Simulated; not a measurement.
# NaRu: one candidate of a structure search, part 3 of 3

Aim: relax a trial structure of NaRu and see where it ends.

DFT PBE, scalar-relativistic, plane waves, PAW.

## (6) Variant: ecutwfc 500 eV

input.yaml reads:

```yaml
crystal:
  lattice:
    - [3.2586338836, 0.0, 0.0]
    - [0.0, 3.2586338836, 0.0]
    - [0.0, 0.0, 3.2586338836]
  atoms:
    - { symbol: Na, position: [0.5, 0.5, 0.5] }
    - { symbol: Ru, position: [0.0, 0.0, 0.0], spin: 1.95 }
basis:
  ecutwfc: "500 eV"
kpoints:
  mp_grid: { grid: [18, 18, 18] }
hamiltonian:
  xc: pbe
scf:
  occupations: { method: gaussian, width: 0.1 }
output:
  forces: true
  eigenvalues: true
  stress: true
magnetization:
  spin_polarized: true
relax:
  adjacent_minimum: "off"
  f_tol: 0.01
  max_steps: 80
  cell: { stress_tol: 0.05 }
```

The run is started by

```
$ dft run input.yaml --threads 1 --pin off --max-ram 2048MiB --backend cpu --events-out ev --progress --plain --runs-dir out
```

Log:

```text
Warning: RAYON_NUM_THREADS=1 ignored (pool sized by the plan → 1); use --threads N
Engine: dft, x86_64-unknown-linux-gnu
Pseudopotentials: kind: paw
Pseudopotential: Na, paw, valence charge 9, recommended cutoff 420 eV (normal), Na.paw
Pseudopotential: Ru, paw, valence charge 16, recommended cutoff 420 eV (normal), Ru.paw
Functional definition: PBE
  parameter kappa = 0.804
  parameter beta = 0.06672455060314922
  exchange = pbe_x(kappa = kappa, mu = beta*pi^2/3)
  correlation = pbe_c(beta = beta)
Crystal: 2 atoms, lattice volume = 34.602 Å³
Basis set: ecut = 500 eV, 895 PW (Γ), exchange–correlation on 48×48×48 points (8 copies of the dense FFT grid, shifted against one another)
Bands: 18, of which v1, the nominal top of the filled ones, is band 13 counted from 1 (12 counted from 0)
Symmetry: 48 space group operations
Space group: Pm-3m (ITA 221), of the structure as read, at distance tolerance 3.3e-5 Å
Magnetic group: BNS 221.92 (UNI 1594), of the structure as read, at distance tolerance 3.3e-5 Å
k-points: 220 of 5832
Non-local potential: Na, projectors of the file, l = 0: 3, l = 1: 2, l = 2: 1
Non-local potential: Ru, projectors of the file, l = 0: 3, l = 1: 2, l = 2: 2, l = 3: 1
PAW form: soft (Blöchl's): semilocal exchange-correlation on the pseudo side does not see the compensation charge
PAW one-centre angular grid: Na, 110 points (default); XC on 64 Gauss nodes
PAW one-centre angular grid: Ru, 590 points (default); XC on 64 Gauss nodes
Initial density: superposition of atomic densities (chi_scale 0.1, normalization cell, long waves kept (reshape's long-wave potential 0.00 eV rms))
Starting moments: Σ|m| = 1.95 μB on 1 of 2 sites
Initial wavefunctions: pseudopotential atomic-orbital guess
Functional: x = pbe(κ = 0.804, μ = 0.2195149727645171), c = pbe(β = 0.06672455060314922)
SCF iter   1: F=—  HF=-7364.150237 eV  |F-HF|=—  |Δ(HF+E_count)|=         —  Δρ=6.20e-2 (↑6.20e-2 ↓5.74e-2)  dr2=6.41e0  dr2_m=6.57e-2  M=1.870 μB ∫|m|=1.882 μB  β_m=0.30  ethr=3.10e-3  ⟨swp⟩=5.0  Hψ=37095  notcnv=0
Mixer restart at iter 1: flushing history
preconditioner: auto → none  [metal: Δε(μ)=0.004 eV  Ē_g=7.613 eV  σ=0.100 eV  W_gap=0.02  n_scr=6 (ndim 8)  ℏωp=18.9 eV  f_vac=0.000  D(μ)=2.32/eV (n_scr^D=26)  sad-step TF]
SCF iter   2: F=—  HF=-7362.919051 eV  |F-HF|=—  |Δ(HF+E_count)|=    1.23e0  Δρ=3.65e-2 (↑3.54e-2 ↓3.65e-2)  dr2=2.51e0  dr2_m=3.47e-2  M=1.868 μB ∫|m|=1.883 μB  β_m=0.52  ethr=3.10e-3  ⟨swp⟩=2.8  Hψ=17851  notcnv=0  defer=349
SCF iter   3: F=—  HF=-7362.139979 eV  |F-HF|=—  |Δ(HF+E_count)|=   7.79e-1  Δρ=1.10e-2 (↑1.10e-2 ↓6.92e-3)  dr2=6.72e-2  dr2_m=3.87e-3  M=1.841 μB ∫|m|=1.869 μB  β_m=0.67  ethr=3.10e-3  ⟨swp⟩=3.3  Hψ=17096  notcnv=0  defer=349
SCF iter   4: F=—  HF=-7362.197014 eV  |F-HF|=—  |Δ(HF+E_count)|=         —  Δρ=1.96e-3 (↑1.96e-3 ↓1.28e-3)  dr2=3.79e-3  dr2_m=2.69e-4  M=1.814 μB ∫|m|=1.849 μB  β_m=0.67  ethr=2.69e-4  ⟨swp⟩=2.1  Hψ=18688  notcnv=0  defer=335
Mixer restart at iter 4: flushing history
SCF iter   5: F=—  HF=-7362.207705 eV  |F-HF|=—  |Δ(HF+E_count)|=   1.07e-2  Δρ=1.13e-3 (↑1.13e-3 ↓7.98e-4)  dr2=7.17e-4  dr2_m=7.22e-5  M=1.800 μB ∫|m|=1.838 μB  β_m=0.61  ethr=1.52e-5  ⟨swp⟩=2.0  Hψ=12809  notcnv=0  defer=335
SCF iter   6: F=—  HF=-7362.208090 eV  |F-HF|=—  |Δ(HF+E_count)|=   3.85e-4  Δρ=7.82e-4 (↑5.93e-4 ↓7.82e-4)  dr2=8.42e-4  dr2_m=3.14e-5  M=1.793 μB ∫|m|=1.833 μB  β_m=0.61  ethr=2.87e-6  ⟨swp⟩=2.0  Hψ=13450  notcnv=0  defer=335
SCF iter   7: F=—  HF=-7362.209017 eV  |F-HF|=—  |Δ(HF+E_count)|=   9.27e-4  Δρ=3.61e-4 (↑1.74e-4 ↓3.61e-4)  dr2=5.47e-5  dr2_m=1.72e-5  M=1.785 μB ∫|m|=1.826 μB  β_m=0.80  ethr=2.87e-6  ⟨swp⟩=2.0  Hψ=9883  notcnv=0  defer=335
SCF iter   8: F=—  HF=-7362.209089 eV  |F-HF|=—  |Δ(HF+E_count)|=   7.24e-5  Δρ=7.18e-5 (↑6.33e-5 ↓7.18e-5)  dr2=2.30e-6  dr2_m=2.80e-7  M=1.781 μB ∫|m|=1.823 μB  β_m=0.71  ethr=2.19e-7  ⟨swp⟩=2.1  Hψ=11264  notcnv=0  defer=335
SCF iter   9: F=—  HF=-7362.209088 eV  |F-HF|=—  |Δ(HF+E_count)|=   1.21e-6  Δρ=5.35e-6 (↑5.35e-6 ↓4.83e-6)  dr2=9.62e-9  dr2_m=3.44e-9  M=1.780 μB ∫|m|=1.823 μB  β_m=0.76  ethr=9.21e-9  ⟨swp⟩=2.1  Hψ=12859  notcnv=0  defer=335
SCF iter  10: F=-7362.209088 eV  HF=-7362.209088 eV  |F-HF|=1.70e-9  |Δ(HF+E_count)|=   7.50e-9  Δρ=2.07e-6 (↑1.66e-6 ↓2.07e-6)  dr2=3.71e-9  dr2_m=3.75e-10  M=1.780 μB ∫|m|=1.823 μB  ethr=3.85e-11  ⟨swp⟩=5.2  Hψ=29853  notcnv=0
SCF 1 converged in 10 iterations: F = -7362.209088 eV  dr2 = 3.71e-9
relax step   1: F+E_penalty+E_count = -7362.20908826 eV  Δ(F+E_penalty+E_count) = +0.000e0 eV  max|allowed force component| = 5.292e-30 eV/Å  Δτ_max = 0.0000 Å  P = +2.244 GPa  Ω = 34.602 Å³  (10 SCF iters, dr2 threshold 1.00e-7 eV, accepted)
Crystal: 2 atoms, lattice volume = 36.036 Å³
Basis set: ecut = 500 eV, 925 PW (Γ), exchange–correlation on 48×48×48 points (8 copies of the dense FFT grid, shifted against one another)
Initial density: handed on by an earlier stage of this run
Starting moments: Σ|m| = 1.95 μB on 1 of 2 sites; this step starts from the density that it was given
Initial wavefunctions: those handed on with the density
iter 1 solved again at ethr=2.67e-5 eV; its pass at ethr=3.10e-3 eV (dr2=6.67e-3 eV) is discarded
SCF iter   1: F=—  HF=-7362.220422 eV  |F-HF|=—  |Δ(HF+E_count)|=         —  Δρ=4.62e-3 (↑4.62e-3 ↓1.70e-3)  dr2=6.76e-3  dr2_m=2.70e-3  M=1.838 μB ∫|m|=1.885 μB  β_m=0.65  ethr=2.67e-5  ⟨swp⟩=2.0  Hψ=43723  notcnv=0
preconditioner: auto → none  [metal: Δε(μ)=0.005 eV  Ē_g=16.126 eV  σ=0.100 eV  W_gap=0.03  n_scr=6 (ndim 8)  ℏωp=24.0 eV  f_vac=0.000  D(μ)=2.75/eV (n_scr^D=26)]
SCF iter   2: F=—  HF=-7362.218562 eV  |F-HF|=—  |Δ(HF+E_count)|=   1.86e-3  Δρ=2.41e-3 (↑1.25e-3 ↓2.41e-3)  dr2=3.88e-3  dr2_m=3.16e-4  M=1.842 μB ∫|m|=1.890 μB  β_m=0.39  ethr=2.67e-5  ⟨swp⟩=2.0  Hψ=14364  notcnv=0
SCF iter   3: F=—  HF=-7362.217766 eV  |F-HF|=—  |Δ(HF+E_count)|=   7.96e-4  Δρ=1.30e-3 (↑1.30e-3 ↓1.27e-3)  dr2=6.54e-5  dr2_m=4.79e-4  M=1.846 μB ∫|m|=1.893 μB  β_m=0.65  ethr=1.55e-5  ⟨swp⟩=2.1  Hψ=10391  notcnv=0
SCF iter   4: F=—  HF=-7362.218231 eV  |F-HF|=—  |Δ(HF+E_count)|=   4.65e-4  Δρ=3.78e-4 (↑1.22e-4 ↓3.78e-4)  dr2=5.79e-5  dr2_m=1.73e-5  M=1.857 μB ∫|m|=1.905 μB  β_m=0.83  ethr=2.62e-7  ⟨swp⟩=2.0  Hψ=13532  notcnv=0
SCF iter   5: F=—  HF=-7362.218377 eV  |F-HF|=—  |Δ(HF+E_count)|=   1.46e-4  Δρ=1.24e-4 (↑8.30e-5 ↓1.24e-4)  dr2=6.46e-6  dr2_m=1.58e-6  M=1.862 μB ∫|m|=1.910 μB  β_m=0.78  ethr=2.32e-7  ⟨swp⟩=2.4  Hψ=12631  notcnv=0
SCF iter   6: F=—  HF=-7362.218394 eV  |F-HF|=—  |Δ(HF+E_count)|=   1.78e-5  Δρ=3.98e-5 (↑2.18e-5 ↓3.98e-5)  dr2=2.33e-7  dr2_m=2.77e-7  M=1.864 μB ∫|m|=1.912 μB  β_m=0.89  ethr=2.59e-8  ⟨swp⟩=2.0  Hψ=13161  notcnv=0
SCF iter   7: F=—  HF=-7362.218398 eV  |F-HF|=—  |Δ(HF+E_count)|=   3.12e-6  Δρ=1.10e-5 (↑8.48e-6 ↓1.10e-5)  dr2=1.20e-7  dr2_m=1.13e-8  M=1.865 μB ∫|m|=1.913 μB  β_m=0.94  ethr=9.34e-10  ⟨swp⟩=2.0  Hψ=13580  notcnv=0
SCF iter   8: F=-7362.218398 eV  HF=-7362.218398 eV  |F-HF|=6.69e-9  |Δ(HF+E_count)|=   1.70e-7  Δρ=3.16e-6 (↑1.32e-6 ↓3.16e-6)  dr2=8.54e-9  dr2_m=6.10e-10  M=1.865 μB ∫|m|=1.913 μB  ethr=4.79e-10  ⟨swp⟩=2.6  Hψ=28456  notcnv=0
SCF 2 converged in 8 iterations: F = -7362.218398 eV  dr2 = 8.54e-9
relax step   2: F+E_penalty+E_count = -7362.21839769 eV  Δ(F+E_penalty+E_count) = -9.309e-3 eV  max|allowed force component| = 8.809e-30 eV/Å  Δτ_max = 0.0000 Å  P = -0.014 GPa  Ω = 36.036 Å³  energy of the carried Pulay correction = -2.563e-4 eV  (8 SCF iters, dr2 threshold 2.00e-7 eV, accepted)
Basis set: ecut = 500 eV, 925 PW (Γ), exchange–correlation on 50×50×50 points (8 copies of the dense FFT grid, shifted against one another)
Initial wavefunctions: pseudopotential atomic-orbital guess (no wavefunctions were taken with the density)
iter 1 solved again at ethr=7.54e-9 eV; its pass at ethr=3.10e-3 eV (dr2=1.88e-6 eV) is discarded
SCF iter   1: F=—  HF=-7362.218447 eV  |F-HF|=—  |Δ(HF+E_count)|=         —  Δρ=1.77e-4 (↑1.77e-4 ↓1.37e-4)  dr2=1.16e-6  dr2_m=1.89e-7  M=1.865 μB ∫|m|=1.913 μB  β_m=0.65  ethr=7.54e-9  ⟨swp⟩=3.4  Hψ=59155  notcnv=0
preconditioner: auto → none  [metal: Δε(μ)=0.005 eV  Ē_g=16.154 eV  σ=0.100 eV  W_gap=0.03  n_scr=6 (ndim 8)  ℏωp=24.0 eV  f_vac=0.000  D(μ)=2.71/eV (n_scr^D=26)]
SCF iter   2: F=—  HF=-7362.218670 eV  |F-HF|=—  |Δ(HF+E_count)|=   2.23e-4  Δρ=6.51e-5 (↑6.51e-5 ↓4.87e-5)  dr2=4.99e-7  dr2_m=3.21e-8  M=1.865 μB ∫|m|=1.913 μB  β_m=0.46  ethr=4.63e-9  ⟨swp⟩=2.0  Hψ=12786  notcnv=0
SCF iter   3: F=—  HF=-7362.218685 eV  |F-HF|=—  |Δ(HF+E_count)|=   1.45e-5  Δρ=4.52e-5 (↑4.52e-5 ↓3.47e-5)  dr2=5.04e-8  dr2_m=1.20e-8  M=1.865 μB ∫|m|=1.913 μB  β_m=0.54  ethr=2.00e-9  ⟨swp⟩=2.1  Hψ=10152  notcnv=0
SCF iter   4: F=—  HF=-7362.218700 eV  |F-HF|=—  |Δ(HF+E_count)|=   1.57e-5  Δρ=1.08e-5 (↑1.08e-5 ↓8.39e-6)  dr2=5.05e-9  dr2_m=8.06e-10  M=1.865 μB ∫|m|=1.913 μB  β_m=0.77  ethr=2.01e-10  ⟨swp⟩=2.6  Hψ=12991  notcnv=0
SCF iter   5: F=—  HF=-7362.218701 eV  |F-HF|=—  |Δ(HF+E_count)|=   9.42e-7  Δρ=1.68e-6 (↑1.49e-6 ↓1.68e-6)  dr2=4.82e-10  dr2_m=2.43e-10  M=1.865 μB ∫|m|=1.913 μB  β_m=0.87  ethr=2.02e-11  ⟨swp⟩=2.5  Hψ=12707  notcnv=0
SCF iter   6: F=—  HF=-7362.218697 eV  |F-HF|=—  |Δ(HF+E_count)|=   4.45e-6  Δρ=6.16e-7 (↑6.16e-7 ↓5.06e-7)  dr2=5.57e-10  dr2_m=8.44e-12  M=1.865 μB ∫|m|=1.913 μB  β_m=0.93  ethr=1.93e-12  ⟨swp⟩=2.9  Hψ=14614  notcnv=0
SCF iter   7: F=—  HF=-7362.218697 eV  |F-HF|=—  |Δ(HF+E_count)|=  6.09e-10  Δρ=2.64e-7 (↑2.64e-7 ↓2.64e-7)  dr2=1.21e-10  dr2_m=3.11e-13  M=1.865 μB ∫|m|=1.913 μB  β_m=0.97  ethr=1.93e-12  ⟨swp⟩=2.0  Hψ=9911  notcnv=0
SCF iter   8: F=—  HF=-7362.218697 eV  |F-HF|=—  |Δ(HF+E_count)|=  4.27e-11  Δρ=5.13e-8 (↑5.13e-8 ↓4.99e-8)  dr2=4.27e-12  dr2_m=2.04e-14  M=1.865 μB ∫|m|=1.913 μB  β_m=0.96  ethr=1.00e-12  ⟨swp⟩=2.0  Hψ=9935  notcnv=0
SCF iter   9: F=-7362.218697 eV  HF=-7362.218697 eV  |F-HF|=9.09e-13  |Δ(HF+E_count)|=  4.55e-12  Δρ=3.01e-8 (↑1.96e-8 ↓3.01e-8)  dr2=1.17e-12  dr2_m=3.58e-14  M=1.865 μB ∫|m|=1.913 μB  ethr=1.00e-12  ⟨swp⟩=4.0  Hψ=30358  notcnv=0
SCF 3 converged in 9 iterations: F = -7362.218697 eV  dr2 = 1.17e-12
relax step   3: F+E_penalty+E_count = -7362.21869693 eV  Δ(F+E_penalty+E_count) = -2.992e-4 eV  max|allowed force component| = 1.249e-29 eV/Å  Δτ_max = 0.0000 Å  P = -0.006 GPa  Ω = 36.036 Å³  stress off target by 5.80e-3 GPa  SCF on the basis re-selected at this cell (its energy is not comparable with the rows above)  (9 SCF iters)
basis re-selected at this cell: Δ(F+E_penalty+E_count) = -2.992e-4 eV, ΔP = +0.008 GPa vs the last step (what re-selecting the basis moved, of the pressure what is left beyond the Pulay correction that the steps carried, after the strain that the cell walked since its last selection, with what the two solves' SCF thresholds leave and, on support functions, any second-order correction that the steps lacked; it is no measure of the basis error at this ecutwfc). The dense FFT grid was sized anew with the basis: this SCF ran on 25×25×25 points, the steps before it on 24×24×24, so part of this shift can come from that change (see relax.cell in the input reference). This SCF's stress stands 5.80e-3 GPa from its target on what of the cell is left free (relax.cell.stress_tol is 5.00e-2 GPa) and its largest allowed force component is 1.25e-29 eV/Å (relax.f_tol is 1.00e-2 eV/Å): within both
SCF converged after 9 iterations
Magnetization: 1.8649 μB (13.4324 up, 11.5676 down)
Absolute magnetization: 1.9136 μB (∫|ρ↑−ρ↓|, with the PAW one-centre terms)
Spin contamination: 0.0219 ħ² per cell (⟨S²⟩ above its minimum at these occupations)
Per-site moments (μB) at R_I (Å): [(-0.003116874928457175, 1.1799624839334875), (1.74017220809432, 1.1799624839334875)]
Free energy (F): -7362.218697 eV
Harris-Foulkes:  -7362.218697 eV  (|F-HF|=9.09e-13)
Internal energy: -7362.205124 eV  (E = F + TS)
E sigma→0 (E₀):  -7362.211911 eV
Entropy (-TS):   -0.013573 eV (-6.786 meV/atom)
Fermi energy:    10.380885 eV
--- Per-component energies (eV) ---
  E_band       = -386.580923
  E_kinetic    = 635.556948
  E_local      = -2906.475478  (includes V_loc(G=0)·N_el)
  E_nonlocal   = 464.365508
  E_hartree    = 985.094307
  E_xc         = -227.062314
  E_vxc        = -285.814082  (∫ρ·V_xc dr)
  E_paw        = -3726.035569  (= ΣΔE_a)
  E_vpaw       = -264.402476  (= ΣTr[D̂ρ^β])
  E_aug_tail   = 0.000093  (compensation charges beyond the density's cutoff)
  E_ewald      = -2587.648619
  E_smearing   = -0.013573  (= −TS)
  E_closure    = 0.000000  (closes the sum)
  Σ components = -7362.218697   (vs F -7362.218697, Δ=0.00e0)
--- Forces (eV/Å), atoms counted from 1 ---
  atom   1  Na    -0.00000000     0.00000000    -0.00000000
  atom   2  Ru     0.00000000     0.00000000    -0.00000000
  max |Σ_I F_I| component: 2.55e-29 eV/Å
--- Stress (GPa, compression-positive) ---
       -0.005798       0.000000       0.000000
        0.000000      -0.005798       0.000000
        0.000000       0.000000      -0.005798
  P = ⅓ Tr σ = -0.0058 GPa (-0.058 kbar)
--- Band table (eV; the first three rows and the last of 440) ---
  k-point 0 ↑: bands = ["-62.0324", "-40.4013", "-32.0610", "-32.0610", "-32.0610", "-12.3178", "-12.3178", "-12.3178", "5.4157", "7.7910", "7.7910", "9.6762", "9.6762", "9.6762", "19.3732", "19.3732", "19.3732", "21.9981"]
  k-point 1 ↑: bands = ["-62.0323", "-40.4012", "-32.0628", "-32.0608", "-32.0608", "-12.3205", "-12.3177", "-12.3177", "5.4655", "7.8001", "7.8183", "9.6530", "9.6530", "9.6789", "18.9367", "19.4321", "19.4321", "21.9458"]
  k-point 2 ↑: bands = ["-62.0320", "-40.4009", "-32.0680", "-32.0604", "-32.0604", "-12.3282", "-12.3174", "-12.3174", "5.6121", "7.8264", "7.8999", "9.5871", "9.5871", "9.6866", "18.0144", "19.6032", "19.6032", "21.7961"]
  k-point 219 ↓: bands = ["-60.7885", "-40.3955", "-30.8007", "-30.8007", "-30.8007", "-12.3927", "-12.3927", "-12.3927", "9.0278", "9.0278", "9.0278", "11.7078", "11.7078", "15.2151", "15.2151", "15.2151", "19.4578", "20.5672"]
--- Relaxed structure (2 steps of the walk, 2 accepted, 1 SCFs on fresh bases) ---
  F+E_penalty+E_count = -7362.21869693 eV   max|allowed force component| = 1.249e-29 eV/Å   (the final SCF, on the basis selected at the relaxed cell)
  cell:  # Å, volume = 36.0364 Å³
    - [3.3030383405219803, 1.2739224111311402e-34, 1.925929944387236e-34]
    - [2.5578757073892976e-34, 3.3030383405219803, 0.0]
    - [1.925929944387236e-34, 0.0, 3.3030383405219803]
  atoms:
    - { symbol: Na, position: [0.49999999999999994, 0.49999999999999994, 0.49999999999999994] }
    - { symbol: Ru, position: [8.311271167727785e-36, -5.540847445151857e-36, 0.0] }
```

It took 33 s on 1 thread of Intel Xeon 6975P-C (Granite Rapids), shared host; peak memory 0.67 GiB.

```csv
run,ending,energy change,pressure (GPa),gap (eV),abs. moment (μB),force (eV/Å),cycles,time
step 5,converged,0,0.0,0.00,1.91,0.00,-,25 s
variant,converged,-1.2 meV/atom,0.0,0.00,1.91,0.00,-,33 s
```

Changing the cutoff moves the energy by -1.2 meV/atom. More plane waves (500 against 420 eV) lower the energy, so the reference carries about that much basis error.

## (7) What came out

The summary covers parts 1 to 3. Changes of volume or cell count from the first structure of part 1.

| quantity | value |
| --- | --- |
| symmetry at the end (tolerance 0.05 Å) | space group Pm-3m (No. 221) |
| conventional cell | a = 3.303 Å, b = 3.303 Å, c = 3.303 Å, α = 90.00°, β = 90.00°, γ = 90.00° |
| volume | 18.02 Å³/atom |
| energy over the elements | +1.45 eV/atom |
| gap on the mesh | none (metal) |
| total moment | 1.86 μB/cell |

The space group Pm-3m (No. 221) is kept, and the volume per atom shrinks by 12.8 % from the first guess. The formation energy is positive, so the separate elements lie lower. No finished test with a distortion of lower symmetry is shown, so the end may be a saddle point. Other magnetic orders were not searched.
